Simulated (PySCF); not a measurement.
# BH9NPSi2: core binding energies at several levels of theory, part 2 of 4

PySCF 2.14.0. Atoms count from 0.

## (5) Core holes by ΔSCF: PBE0, X2C

Job settings and geometry (Å):

```
{"job": {"kind": "xps", "xc": "PBE0"}, "charge": 0, "multiplicity": 1}
B     -1.796971    -1.089931    -0.233986
N     -0.834673    -0.170568     0.242675
Si    -1.310526     1.441795     0.808764
Si     0.851283    -0.724309     0.317499
P      2.198455     1.097436     0.412071
H     -2.968826    -0.787217    -0.271626
H     -1.439168    -2.188684    -0.604837
H     -0.653930     2.487131    -0.032560
H     -2.790281     1.554611     0.701509
H     -0.875560     1.635273     2.223609
H      1.093313    -1.488110     1.578958
H      1.124911    -1.604424    -0.852861
H      2.201204     1.300310    -1.001943
H      3.372902     0.282669     0.401621
```

Method: delta-SCF UKS PBE0, pcX-2 on the ionised atom, pcseg-1 elsewhere, spin-free X2C.

Output:

```text
ground state, core basis on atom 0 (B), 158 functions
  cycle   1  E = -1006.72717075  |g| = 3.33e-01
  cycle   2  E = -1006.70796500  |g| = 4.50e-01
  cycle   3  E = -1006.75416613  |g| = 7.25e-02
  cycle   4  E = -1006.75538241  |g| = 2.16e-02
  cycle   5  E = -1006.75553138  |g| = 2.96e-03
  cycle   6  E = -1006.75553487  |g| = 6.97e-04
  cycle   7  E = -1006.75553447  |g| = 1.18e-04
  E(ground) = -1006.75574849 Eh
hole in B 1s of atom 0
  cycle   1  E = -999.15362432  |g| = 1.17e+00
  cycle   2  E = -997.38547282  |g| = 1.74e+00
  cycle   3  E = -999.35737023  |g| = 5.44e-01
  cycle   4  E = -999.55314313  |g| = 2.05e-01
  cycle   5  E = -999.56162080  |g| = 1.91e-01
  cycle   6  E = -999.57766307  |g| = 2.87e-02
  cycle   7  E = -999.57833483  |g| = 1.20e-02
  cycle   8  E = -999.57855781  |g| = 6.11e-03
  cycle   9  E = -999.57872949  |g| = 3.64e-03
  cycle  10  E = -999.57883015  |g| = 1.48e-03
  cycle  11  E = -999.57883688  |g| = 3.83e-04
  E(ion) = -999.57909846 Eh   <S^2> = 0.8382   hole on atom = 1.000   binding energy = 195.287 eV
ground state, core basis on atom 1 (N), 158 functions
  cycle   1  E = -1006.77475139  |g| = 7.45e-02
  cycle   2  E = -1006.77453676  |g| = 3.98e-02
  cycle   3  E = -1006.77453681  |g| = 4.06e-02
  cycle   4  E = -1006.77489086  |g| = 1.25e-03
  cycle   5  E = -1006.77489027  |g| = 2.00e-04
  E(ground) = -1006.77508702 Eh
hole in N 1s of atom 1
  cycle   1  E = -991.20813402  |g| = 1.88e+00
  cycle   2  E = -990.60986844  |g| = 2.04e+00
  cycle   3  E = -991.89577494  |g| = 3.22e-01
  cycle   4  E = -991.93317238  |g| = 8.23e-02
  cycle   5  E = -991.93638420  |g| = 1.78e-02
  cycle   6  E = -991.93659218  |g| = 3.05e-03
  cycle   7  E = -991.93660092  |g| = 1.31e-03
  cycle   8  E = -991.93660116  |g| = 4.31e-04
  E(ion) = -991.93690559 Eh   <S^2> = 0.7620   hole on atom = 1.000   binding energy = 403.767 eV
ground state, core basis on atom 2 (Si), 169 functions
  cycle   1  E = -1006.82966711  |g| = 2.12e-01
  cycle   2  E = -1006.82924952  |g| = 6.72e-02
  cycle   3  E = -1006.82863605  |g| = 8.24e-02
  cycle   4  E = -1006.83010369  |g| = 8.20e-03
  cycle   5  E = -1006.83011597  |g| = 6.42e-04
  cycle   6  E = -1006.83011763  |g| = 1.22e-04
  E(ground) = -1006.83026475 Eh
hole in Si 1s of atom 2
  cycle   1  E = -937.95482300  |g| = 4.38e+00
  cycle   2  E = -938.27621463  |g| = 1.93e+00
  cycle   3  E = -938.85931361  |g| = 5.46e-01
  cycle   4  E = -939.01786494  |g| = 1.50e-01
  cycle   5  E = -939.03129841  |g| = 2.71e-02
  cycle   6  E = -939.03170633  |g| = 7.06e-03
  cycle   7  E = -939.03173525  |g| = 2.06e-03
  cycle   8  E = -939.03173798  |g| = 9.87e-04
  cycle   9  E = -939.03173917  |g| = 2.32e-04
  E(ion) = -939.03184253 Eh   <S^2> = 0.7519   hole on atom = 1.000   binding energy = 1844.889 eV
hole in Si 2p of atom 2
  cycle   1  E = -1002.56619494  |g| = 1.22e+00
  cycle   2  E = -1002.59376881  |g| = 9.22e-01
  cycle   3  E = -1002.87949263  |g| = 1.50e-01
  cycle   4  E = -1002.89283838  |g| = 4.65e-02
  cycle   5  E = -1002.89380111  |g| = 2.30e-02
  cycle   6  E = -1002.89405634  |g| = 5.18e-03
  cycle   7  E = -1002.89406865  |g| = 9.98e-04
  cycle   8  E = -1002.89406955  |g| = 3.63e-04
  E(ion) = -1002.89417232 Eh   <S^2> = 0.7527   hole on atom = 1.002   binding energy = 107.107 eV
  2p3/2 = 106.877 eV   2p1/2 = 107.493 eV
ground state, core basis on atom 3 (Si), 169 functions
  cycle   1  E = -1006.83007512  |g| = 2.09e-01
  cycle   2  E = -1006.83015102  |g| = 2.97e-02
  cycle   3  E = -1006.83016360  |g| = 2.30e-02
  cycle   4  E = -1006.83028171  |g| = 5.44e-03
  cycle   5  E = -1006.83028847  |g| = 1.20e-03
  cycle   6  E = -1006.83028867  |g| = 6.73e-05
  E(ground) = -1006.83045246 Eh
hole in Si 1s of atom 3
  cycle   1  E = -937.94361998  |g| = 4.39e+00
  cycle   2  E = -938.14241322  |g| = 2.01e+00
  cycle   3  E = -938.70423723  |g| = 7.11e-01
  cycle   4  E = -938.99692139  |g| = 2.31e-01
  cycle   5  E = -939.03413072  |g| = 2.67e-02
  cycle   6  E = -939.03445425  |g| = 1.52e-02
  cycle   7  E = -939.03456254  |g| = 5.41e-03
  cycle   8  E = -939.03457589  |g| = 1.04e-03
  cycle   9  E = -939.03457711  |g| = 2.82e-04
  E(ion) = -939.03470892 Eh   <S^2> = 0.7521   hole on atom = 1.000   binding energy = 1844.816 eV
hole in Si 2p of atom 3
  cycle   1  E = -1002.55757210  |g| = 1.23e+00
  cycle   2  E = -1002.45873238  |g| = 1.05e+00
  cycle   3  E = -1002.86087873  |g| = 2.28e-01
  cycle   4  E = -1002.89603768  |g| = 5.66e-02
  cycle   5  E = -1002.89816651  |g| = 1.34e-02
  cycle   6  E = -1002.89826003  |g| = 5.80e-03
  cycle   7  E = -1002.89827567  |g| = 1.30e-03
  cycle   8  E = -1002.89827480  |g| = 4.71e-04
  E(ion) = -1002.89841556 Eh   <S^2> = 0.7528   hole on atom = 1.002   binding energy = 106.996 eV
  2p3/2 = 106.815 eV   2p1/2 = 107.432 eV
ground state, core basis on atom 4 (P), 169 functions
  cycle   1  E = -1006.85530620  |g| = 2.42e-01
  cycle   2  E = -1006.85539118  |g| = 2.33e-02
  cycle   3  E = -1006.85540423  |g| = 1.52e-02
  cycle   4  E = -1006.85543956  |g| = 5.68e-03
  cycle   5  E = -1006.85544617  |g| = 9.21e-04
  cycle   6  E = -1006.85544737  |g| = 1.09e-04
  E(ground) = -1006.85572396 Eh
hole in P 1s of atom 4
  cycle   1  E = -926.78915897  |g| = 4.76e+00
  cycle   2  E = -926.41079341  |g| = 2.25e+00
  cycle   3  E = -924.64627155  |g| = 1.59e+00
  cycle   4  E = -927.02707750  |g| = 9.89e-01
  cycle   5  E = -927.89866732  |g| = 2.68e-01
  cycle   6  E = -927.92385755  |g| = 1.59e-01
  cycle   7  E = -927.93438768  |g| = 5.01e-02
  cycle   8  E = -927.93578321  |g| = 1.30e-02
  cycle   9  E = -927.93588700  |g| = 3.98e-03
  cycle  10  E = -927.93589869  |g| = 1.15e-03
  cycle  11  E = -927.93590087  |g| = 2.67e-04
  E(ion) = -927.93616178 Eh   <S^2> = 0.7518   hole on atom = 1.000   binding energy = 2147.511 eV
hole in P 2p of atom 4
  cycle   1  E = -1001.46353062  |g| = 1.36e+00
  cycle   2  E = -1001.48929688  |g| = 1.03e+00
  cycle   3  E = -1001.83107739  |g| = 1.58e-01
  cycle   4  E = -1001.84560141  |g| = 6.91e-02
  cycle   5  E = -1001.84783478  |g| = 3.08e-02
  cycle   6  E = -1001.84826147  |g| = 5.79e-03
  cycle   7  E = -1001.84827684  |g| = 9.00e-04
  cycle   8  E = -1001.84827745  |g| = 3.75e-04
  E(ion) = -1001.84854353 Eh   <S^2> = 0.7527   hole on atom = 1.002   binding energy = 136.252 eV
  2p3/2 = 136.015 eV   2p1/2 = 136.897 eV
```

It took 73 s on 1 thread of Arm Neoverse V1, shared host; peak memory 0.73 GiB.

Binding energies by hole, beside the orbital energy of the ground state; the difference holds orbital relaxation and, for a density functional, its self-interaction error:

| hole | stands for | environment | ΔSCF (eV; 2p as the shell's mean) | −ε (eV) | ⟨S²⟩ |
| --- | --- | --- | --- | --- | --- |
| B1s on B0 | B0 | boron bonded to N, 2 H | 195.29 | 184.8 | 0.838 |
| N1s on N1 | N1 | nitrogen bonded to B, 2 Si | 403.77 | 391.7 | 0.762 |
| Si1s on Si2 | Si2 | silicon bonded to N, 3 H | 1844.89 | 1807.2 | 0.752 |
| Si2p on Si2 | Si2 | silicon bonded to N, 3 H | 107.08 | 100.0 | 0.753 |
| Si1s on Si3 | Si3 | silicon bonded to N, P, 2 H | 1844.82 | 1807.5 | 0.752 |
| Si2p on Si3 | Si3 | silicon bonded to N, P, 2 H | 107.02 | 100.3 | 0.753 |
| P1s on P4 | P4 | phosphorus bonded to Si, 2 H | 2147.51 | 2106.5 | 0.752 |
| P2p on P4 | P4 | phosphorus bonded to Si, 2 H | 136.31 | 129.1 | 0.753 |

With the spin-orbit splitting: Si2 2p3/2 106.88, 2p1/2 107.49 eV; Si3 2p3/2 106.81, 2p1/2 107.43 eV; P4 2p3/2 136.02, 2p1/2 136.90 eV. The table gives each 2p level as the mean over the whole 2p shell (two parts 2p3/2, one part 2p1/2), which differs a little from the single hole in the log.

## (6) Core-electron binding energies: PBE, X2C

Same as in step 5 but for these lines:

```diff
@@ -1,2 +1,2 @@
-{"job": {"kind": "xps", "xc": "PBE0"}, "charge": 0, "multiplicity": 1}
+{"job": {"kind": "xps", "xc": "PBE"}, "charge": 0, "multiplicity": 1}
 B     -1.796971    -1.089931    -0.233986
```

Level: delta-SCF UKS PBE, pcX-2 on the ionised atom, pcseg-1 elsewhere, spin-free X2C.

Output:

```text
ground state, core basis on atom 0 (B), 158 functions
  cycle   1  E = -1006.60762566  |g| = 4.31e-01
  cycle   2  E = -1006.49364199  |g| = 8.18e-01
  cycle   3  E = -1006.65102366  |g| = 1.49e-01
  cycle   4  E = -1006.65653912  |g| = 4.28e-02
  cycle   5  E = -1006.65712661  |g| = 7.61e-03
  cycle   6  E = -1006.65714548  |g| = 2.33e-03
  cycle   7  E = -1006.65714810  |g| = 4.36e-04
  E(ground) = -1006.65743143 Eh
hole in B 1s of atom 0
  cycle   1  E = -999.06741320  |g| = 1.17e+00
  cycle   2  E = -996.72474115  |g| = 2.05e+00
  cycle   3  E = -999.24195661  |g| = 5.98e-01
  cycle   4  E = -999.42377170  |g| = 3.90e-01
  cycle   5  E = -999.44702420  |g| = 3.19e-01
  cycle   6  E = -999.49746129  |g| = 4.91e-02
  cycle   7  E = -999.49913336  |g| = 1.36e-02
  cycle   8  E = -999.49931199  |g| = 5.84e-03
  cycle   9  E = -999.49935223  |g| = 2.92e-03
  cycle  10  E = -999.49936949  |g| = 1.20e-03
  cycle  11  E = -999.49937437  |g| = 4.50e-04
  E(ion) = -999.49970466 Eh   <S^2> = 0.8237   hole on atom = 1.000   binding energy = 194.772 eV
ground state, core basis on atom 1 (N), 158 functions
  cycle   1  E = -1006.67539300  |g| = 9.34e-02
  cycle   2  E = -1006.67445485  |g| = 7.17e-02
  cycle   3  E = -1006.67426314  |g| = 7.87e-02
  cycle   4  E = -1006.67561305  |g| = 5.81e-03
  cycle   5  E = -1006.67562478  |g| = 7.42e-04
  cycle   6  E = -1006.67562387  |g| = 1.95e-04
  E(ground) = -1006.67586213 Eh
hole in N 1s of atom 1
  cycle   1  E = -991.11817185  |g| = 1.90e+00
  cycle   2  E = -989.16020737  |g| = 2.61e+00
  cycle   3  E = -991.64135275  |g| = 5.71e-01
  cycle   4  E = -991.78400480  |g| = 2.79e-01
  cycle   5  E = -991.84038864  |g| = 9.98e-02
  cycle   6  E = -991.84709599  |g| = 1.57e-02
  cycle   7  E = -991.84726228  |g| = 6.60e-03
  cycle   8  E = -991.84728883  |g| = 1.27e-03
  cycle   9  E = -991.84728868  |g| = 4.33e-04
  E(ion) = -991.84767713 Eh   <S^2> = 0.7599   hole on atom = 1.000   binding energy = 403.495 eV
ground state, core basis on atom 2 (Si), 169 functions
  cycle   1  E = -1006.73131641  |g| = 2.71e-01
  cycle   2  E = -1006.72984668  |g| = 1.04e-01
  cycle   3  E = -1006.72547450  |g| = 1.70e-01
  cycle   4  E = -1006.73181704  |g| = 2.20e-02
  cycle   5  E = -1006.73192425  |g| = 2.75e-03
  cycle   6  E = -1006.73192623  |g| = 5.66e-04
  cycle   7  E = -1006.73192629  |g| = 1.57e-04
  E(ground) = -1006.73213093 Eh
hole in Si 1s of atom 2
  cycle   1  E = -937.88910816  |g| = 4.42e+00
  cycle   2  E = -936.25074469  |g| = 2.68e+00
  cycle   3  E = -930.80512429  |g| = 2.63e+00
  cycle   4  E = -938.81301563  |g| = 5.34e-01
  cycle   5  E = -938.80696177  |g| = 5.78e-01
  cycle   6  E = -938.96061824  |g| = 1.58e-01
  cycle   7  E = -938.97538706  |g| = 3.32e-02
  cycle   8  E = -938.97597463  |g| = 1.39e-02
  cycle   9  E = -938.97611325  |g| = 2.39e-03
  cycle  10  E = -938.97611817  |g| = 7.72e-04
  cycle  11  E = -938.97611818  |g| = 2.18e-04
  E(ion) = -938.97627432 Eh   <S^2> = 0.7515   hole on atom = 1.000   binding energy = 1843.731 eV
hole in Si 2p of atom 2
  cycle   1  E = -1002.47602519  |g| = 1.23e+00
  cycle   2  E = -1000.86081933  |g| = 1.68e+00
  cycle   3  E = -1002.53481334  |g| = 6.06e-01
  cycle   4  E = -1002.77878687  |g| = 2.32e-01
  cycle   5  E = -1002.78921173  |g| = 2.01e-01
  cycle   6  E = -1002.80712261  |g| = 2.94e-02
  cycle   7  E = -1002.80767700  |g| = 8.91e-03
  cycle   8  E = -1002.80773700  |g| = 2.59e-03
  cycle   9  E = -1002.80773874  |g| = 5.86e-04
  cycle  10  E = -1002.80774045  |g| = 1.91e-04
  E(ion) = -1002.80789445 Eh   <S^2> = 0.7518   hole on atom = 1.002   binding energy = 106.784 eV
  2p3/2 = 106.544 eV   2p1/2 = 107.169 eV
ground state, core basis on atom 3 (Si), 169 functions
  cycle   1  E = -1006.73147188  |g| = 2.68e-01
  cycle   2  E = -1006.73134980  |g| = 5.26e-02
  cycle   3  E = -1006.73093635  |g| = 5.73e-02
  cycle   4  E = -1006.73175291  |g| = 2.09e-02
  cycle   5  E = -1006.73185765  |g| = 4.53e-03
  cycle   6  E = -1006.73185979  |g| = 4.25e-04
  E(ground) = -1006.73207163 Eh
hole in Si 1s of atom 3
  cycle   1  E = -937.87869797  |g| = 4.42e+00
  cycle   2  E = -936.97042594  |g| = 2.66e+00
  cycle   3  E = -937.69211294  |g| = 1.31e+00
  cycle   4  E = -938.79399228  |g| = 5.46e-01
  cycle   5  E = -938.89100951  |g| = 4.31e-01
  cycle   6  E = -938.97424265  |g| = 9.63e-02
  cycle   7  E = -938.97870050  |g| = 2.19e-02
  cycle   8  E = -938.97910255  |g| = 5.53e-03
  cycle   9  E = -938.97912384  |g| = 1.77e-03
  cycle  10  E = -938.97912531  |g| = 4.08e-04
  E(ion) = -938.97929465 Eh   <S^2> = 0.7516   hole on atom = 1.000   binding energy = 1843.647 eV
hole in Si 2p of atom 3
  cycle   1  E = -1002.46857236  |g| = 1.24e+00
  cycle   2  E = -1001.73022093  |g| = 1.55e+00
  cycle   3  E = -1002.67891878  |g| = 4.14e-01
  cycle   4  E = -1002.79699288  |g| = 1.45e-01
  cycle   5  E = -1002.80964564  |g| = 7.44e-02
  cycle   6  E = -1002.81226335  |g| = 2.45e-02
  cycle   7  E = -1002.81255586  |g| = 4.92e-03
  cycle   8  E = -1002.81257038  |g| = 1.90e-03
  cycle   9  E = -1002.81257270  |g| = 3.63e-04
  E(ion) = -1002.81274988 Eh   <S^2> = 0.7518   hole on atom = 1.002   binding energy = 106.650 eV
  2p3/2 = 106.472 eV   2p1/2 = 107.097 eV
ground state, core basis on atom 4 (P), 169 functions
  cycle   1  E = -1006.75687779  |g| = 3.09e-01
  cycle   2  E = -1006.75692847  |g| = 4.04e-02
  cycle   3  E = -1006.75684395  |g| = 3.53e-02
  cycle   4  E = -1006.75712648  |g| = 1.25e-02
  cycle   5  E = -1006.75716169  |g| = 4.10e-03
  cycle   6  E = -1006.75716605  |g| = 6.23e-04
  cycle   7  E = -1006.75716582  |g| = 9.55e-05
  E(ground) = -1006.75752285 Eh
hole in P 1s of atom 4
  cycle   1  E = -926.72777607  |g| = 4.79e+00
  cycle   2  E = -922.36196514  |g| = 3.20e+00
  cycle   3  E = -903.20123913  |g| = 3.95e+00
  cycle   4  E = -927.62131073  |g| = 5.98e-01
  cycle   5  E = -927.65146582  |g| = 6.33e-01
  cycle   6  E = -927.86066072  |g| = 2.01e-01
  cycle   7  E = -927.88015420  |g| = 8.30e-02
  cycle   8  E = -927.88340720  |g| = 1.44e-02
  cycle   9  E = -927.88352134  |g| = 4.88e-03
  cycle  10  E = -927.88353393  |g| = 6.43e-04
  cycle  11  E = -927.88353673  |g| = 1.75e-04
  E(ion) = -927.88386949 Eh   <S^2> = 0.7514   hole on atom = 1.000   binding energy = 2146.261 eV
hole in P 2p of atom 4
  cycle   1  E = -1001.37559426  |g| = 1.37e+00
  cycle   2  E = -998.28715876  |g| = 2.21e+00
  cycle   3  E = -998.92067245  |g| = 1.46e+00
  cycle   4  E = -1001.73710113  |g| = 2.44e-01
  cycle   5  E = -1001.74654273  |g| = 1.56e-01
  cycle   6  E = -1001.76091492  |g| = 7.29e-02
  cycle   7  E = -1001.76328890  |g| = 1.81e-02
  cycle   8  E = -1001.76348059  |g| = 4.54e-03
  cycle   9  E = -1001.76349102  |g| = 1.70e-03
  cycle  10  E = -1001.76349345  |g| = 5.23e-04
  cycle  11  E = -1001.76349374  |g| = 1.25e-04
  E(ion) = -1001.76383298 Eh   <S^2> = 0.7517   hole on atom = 1.002   binding energy = 135.885 eV
  2p3/2 = 135.656 eV   2p1/2 = 136.547 eV
```

It took 36 s on 1 thread of Arm Neoverse V1, shared host; peak memory 0.69 GiB.

Binding energies by hole, beside the orbital energy of the ground state; the difference holds orbital relaxation and, for a density functional, its self-interaction error:

| hole | stands for | environment | ΔSCF (eV; 2p as the shell's mean) | −ε (eV) | ⟨S²⟩ |
| --- | --- | --- | --- | --- | --- |
| B1s on B0 | B0 | boron bonded to N, 2 H | 194.77 | 177.2 | 0.824 |
| N1s on N1 | N1 | nitrogen bonded to B, 2 Si | 403.50 | 380.9 | 0.760 |
| Si1s on Si2 | Si2 | silicon bonded to N, 3 H | 1843.73 | 1784.0 | 0.751 |
| Si2p on Si2 | Si2 | silicon bonded to N, 3 H | 106.75 | 94.5 | 0.752 |
| Si1s on Si3 | Si3 | silicon bonded to N, P, 2 H | 1843.65 | 1784.3 | 0.752 |
| Si2p on Si3 | Si3 | silicon bonded to N, P, 2 H | 106.68 | 94.8 | 0.752 |
| P1s on P4 | P4 | phosphorus bonded to Si, 2 H | 2146.26 | 2081.6 | 0.751 |
| P2p on P4 | P4 | phosphorus bonded to Si, 2 H | 135.95 | 123.0 | 0.752 |

With the spin-orbit splitting: Si2 2p3/2 106.54, 2p1/2 107.17 eV; Si3 2p3/2 106.47, 2p1/2 107.10 eV; P4 2p3/2 135.66, 2p1/2 136.55 eV. The table gives each 2p level as the mean over the whole 2p shell (two parts 2p3/2, one part 2p1/2), which differs a little from the single hole in the log.

[end of part 2 of 4]
